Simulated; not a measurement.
**C₂H₆InN: geometry optimisation**

Aim: relax C₂H₆InN at this level.

Computed with an electronic-structure code. Level: RKS PBE-D4/def2-SVP.

### Step 1. Starting geometry

SMILES `NC=[CH][InH2]`, 10 atoms, charge 0, spin multiplicity 1.

Atoms are counted from 1 here; the program's logs count them from 0.

Bond lengths: N1–C2 1.370 Å, N1–H5 1.018 Å, N1–H6 1.023 Å, C2–C3 1.370 Å, C2–H7 1.109 Å, C3–In4 2.127 Å, C3–H8 1.102 Å, In4–H9 1.742 Å, In4–H10 1.762 Å. Angles: C2–N1–H5 119.4°, C2–N1–H6 118.7°, H5–N1–H6 116.2°, N1–C2–C3 127.8°, N1–C2–H7 112.3°, C3–C2–H7 119.9°, C2–C3–In4 125.4°, C2–C3–H8 115.4°, In4–C3–H8 119.2°, C3–In4–H9 122.3°, C3–In4–H10 118.2°, H9–In4–H10 119.5°.

Geometry (Å):

```csv
atom,x (Å),y (Å),z (Å)
N1,1.56138,0.57941,-0.27360
C2,1.03464,-0.50173,0.38202
C3,-0.28750,-0.79853,0.58555
In4,-1.93202,0.29650,-0.20100
H5,2.53046,0.55258,-0.58320
H6,0.93334,1.18336,-0.80922
H7,1.81953,-1.15883,0.80750
H8,-0.48156,-1.69053,1.20215
H9,-3.58544,-0.12821,0.14677
H10,-1.59283,1.66598,-1.25696
```

### Step 2. Relaxation

input.yaml reads:

```yaml
crystal:
  periodic: [false, false, false]
  atoms:
    - { symbol: "N", position_ang: [1.561381, 0.579406, -0.273598] }
    - { symbol: C, position_ang: [1.034644, -0.501732, 0.382018] }
    - { symbol: C, position_ang: [-0.287501, -0.798532, 0.585549] }
    - { symbol: In, position_ang: [-1.932019, 0.296501, -0.200998] }
    - { symbol: H, position_ang: [2.530464, 0.552582, -0.5832] }
    - { symbol: H, position_ang: [0.933341, 1.183363, -0.809219] }
    - { symbol: H, position_ang: [1.819529, -1.158834, 0.807499] }
    - { symbol: H, position_ang: [-0.481555, -1.690535, 1.202147] }
    - { symbol: H, position_ang: [-3.585444, -0.128211, 0.14677] }
    - { symbol: H, position_ang: [-1.59283, 1.665982, -1.256957] }
basis:
  gaussian: { orbitals: def2-SVP }
hamiltonian:
  xc: pbe
  dispersion: d4
output:
  forces: true
relax:
  f_tol: 0.003
  max_steps: 120
```

The run is started by

```bash
> dft run input.yaml --threads 1 --pin off --max-ram 2560MiB --backend cpu --events-out ev --progress --plain --runs-dir out
```

Output:

```text
Warning: RAYON_NUM_THREADS=1 ignored (pool sized by the plan → 1); use --threads N
The last accepted step is kept in <dir> (removed where the run ends without a failure and the disk answers)
Engine: dft, x86_64-unknown-linux-gnu
Functional definition: PBE
  parameter kappa = 0.804
  parameter beta = 0.06672455060314922
  exchange = pbe_x(kappa = kappa, mu = beta*pi^2/3)
  correlation = pbe_c(beta = beta)
1152 factors; their error is unknown
mean field evaluation 1: about -8815.3067 eV, gradient 6.6e1 eV
mean field evaluation 2: about -8763.9282 eV, gradient 1.3e2 eV
mean field evaluation 4: about -8825.8204 eV, gradient 1.8e1 eV
mean field evaluation 8: about -8826.6700 eV, gradient 1.4e-1 eV
mean field evaluation 16: about -8826.6209 eV, gradient 2.2e-3 eV
mean field -8826.62093413 eV, -324.3723364308 hartree, gradient 2.0e-5 eV, S^2 0.000000; 0 other end points of the search recorded, 0 dependent functions left out
the calculation of the forces begins
reference -8826.62098244 eV, -324.3723382060 hartree; 23, 23 occupied and 75, 75 virtual orbitals, 1152 factors
relax step   1: F+E_penalty+E_count = -8826.81242903 eV  Δ(F+E_penalty+E_count) = +0.000e0 eV  max|allowed force component| = 6.222e-3 eV/Å  Δτ_max = 0.0000 Å  (30 SCF iters, accepted)
these checks for a lower state are left out or cut short: starts, cluster_reference, orbital_swaps, neighbouring_geometries, increment
1152 factors; their error is unknown
mean field -8826.62093727 eV, -324.3723365461 hartree, gradient 9.2e-6 eV, S^2 0.000000; 0 other end points of the search recorded, 0 dependent functions left out
the calculation of the forces begins
reference -8826.62098557 eV, -324.3723383212 hartree; 23, 23 occupied and 75, 75 virtual orbitals, 1152 factors
relax step   2: F+E_penalty+E_count = -8826.81243270 eV  Δ(F+E_penalty+E_count) = -3.666e-6 eV  max|allowed force component| = 3.147e-3 eV/Å  Δτ_max = 0.0018 Å  (23 SCF iters, accepted)
these checks for a lower state are left out or cut short: starts, cluster_reference, orbital_swaps, neighbouring_geometries, increment
1152 factors; their error is unknown
mean field evaluation 32: about -8826.6209 eV, gradient 2.0e-5 eV
mean field -8826.62094382 eV, -324.3723367870 hartree, gradient 2.0e-5 eV, S^2 0.000000; 0 other end points of the search recorded, 0 dependent functions left out
the calculation of the forces begins
reference -8826.62099213 eV, -324.3723385621 hartree; 23, 23 occupied and 75, 75 virtual orbitals, 1152 factors
relax step   3: F+E_penalty+E_count = -8826.81243370 eV  Δ(F+E_penalty+E_count) = -9.980e-7 eV  max|allowed force component| = 1.070e-3 eV/Å  Δτ_max = 0.0017 Å  (22 SCF iters, accepted)
1152 factors; their error is unknown
mean field -8826.62094382 eV, -324.3723367870 hartree, gradient 2.0e-5 eV, S^2 0.000000; 1 other end points of the search recorded, 0 dependent functions left out
the calculation of the forces begins
reference -8826.62099213 eV, -324.3723385621 hartree; 23, 23 occupied and 75, 75 virtual orbitals, 1152 factors
Total energy: -8826.81248200 eV, -324.3793756852 hartree
Atom 0 at     1.561693     0.579647    -0.272994 Å, force    -0.000566     0.000124    -0.000066 eV/Å
Atom 1 at     1.034641    -0.501802     0.381765 Å, force     0.000635    -0.000145    -0.001070 eV/Å
Atom 2 at    -0.287573    -0.797576     0.586332 Å, force     0.000344    -0.000041    -0.000450 eV/Å
Atom 3 at    -1.932091     0.296585    -0.201016 Å, force    -0.000237     0.000066    -0.000533 eV/Å
Atom 4 at     2.530555     0.552070    -0.583335 Å, force    -0.000180    -0.000347     0.000457 eV/Å
Atom 5 at     0.933950     1.185415    -0.806848 Å, force     0.000246     0.000169     0.000222 eV/Å
Atom 6 at     1.819200    -1.160312     0.805593 Å, force     0.000031     0.000321     0.000392 eV/Å
Atom 7 at    -0.481798    -1.689947     1.202176 Å, force    -0.000106    -0.000266     0.000593 eV/Å
Atom 8 at    -3.585194    -0.128390     0.147632 Å, force    -0.000372    -0.000002     0.000441 eV/Å
Atom 9 at    -1.593373     1.664300    -1.259294 Å, force     0.000205     0.000121     0.000014 eV/Å
Dipole moment:     0.578356     0.028981    -0.138547 e Å
```

Run time: 35 s. Hardware: 1 thread of Intel Xeon at 2.50GHz (Skylake/Cascade Lake), shared host; peak memory 0.14 GiB.

The steps of the relaxation:

```csv
step,energy from step 1 (eV),largest force component (eV/Å)
1,0.0000,0.0062
2,0.0000,0.0031
3,0.0000,0.0011
```

Bonds that changed most:

```csv
bond,before (Å),after (Å),change (Å)
C3–In4,2.127,2.126,-0.000
C3–H8,1.102,1.102,-0.000
In4–H10,1.762,1.762,-0.000
In4–H9,1.742,1.742,-0.000
N1–C2,1.370,1.370,-0.000
N1–H6,1.023,1.023,-0.000
N1–H5,1.018,1.018,+0.000
C2–H7,1.109,1.109,-0.000
```

### Step 3. Results

```
             quantity      value
        energy gained  0.0000 eV
root mean square move    0.002 Å
        dipole moment     2.86 D
```

**Reading.** Bond lengths: N1–C2 1.370 Å, N1–H5 1.018 Å, N1–H6 1.023 Å, C2–C3 1.370 Å, C2–H7 1.109 Å, C3–In4 2.126 Å, C3–H8 1.102 Å, In4–H9 1.742 Å, In4–H10 1.762 Å. Angles: C2–N1–H5 119.4°, C2–N1–H6 118.8°, H5–N1–H6 116.2°, N1–C2–C3 127.8°, N1–C2–H7 112.3°, C3–C2–H7 119.8°, C2–C3–In4 125.4°, C2–C3–H8 115.4°, In4–C3–H8 119.2°, C3–In4–H9 122.3°, C3–In4–H10 118.2°, H9–In4–H10 119.5°. No frequencies were computed here.
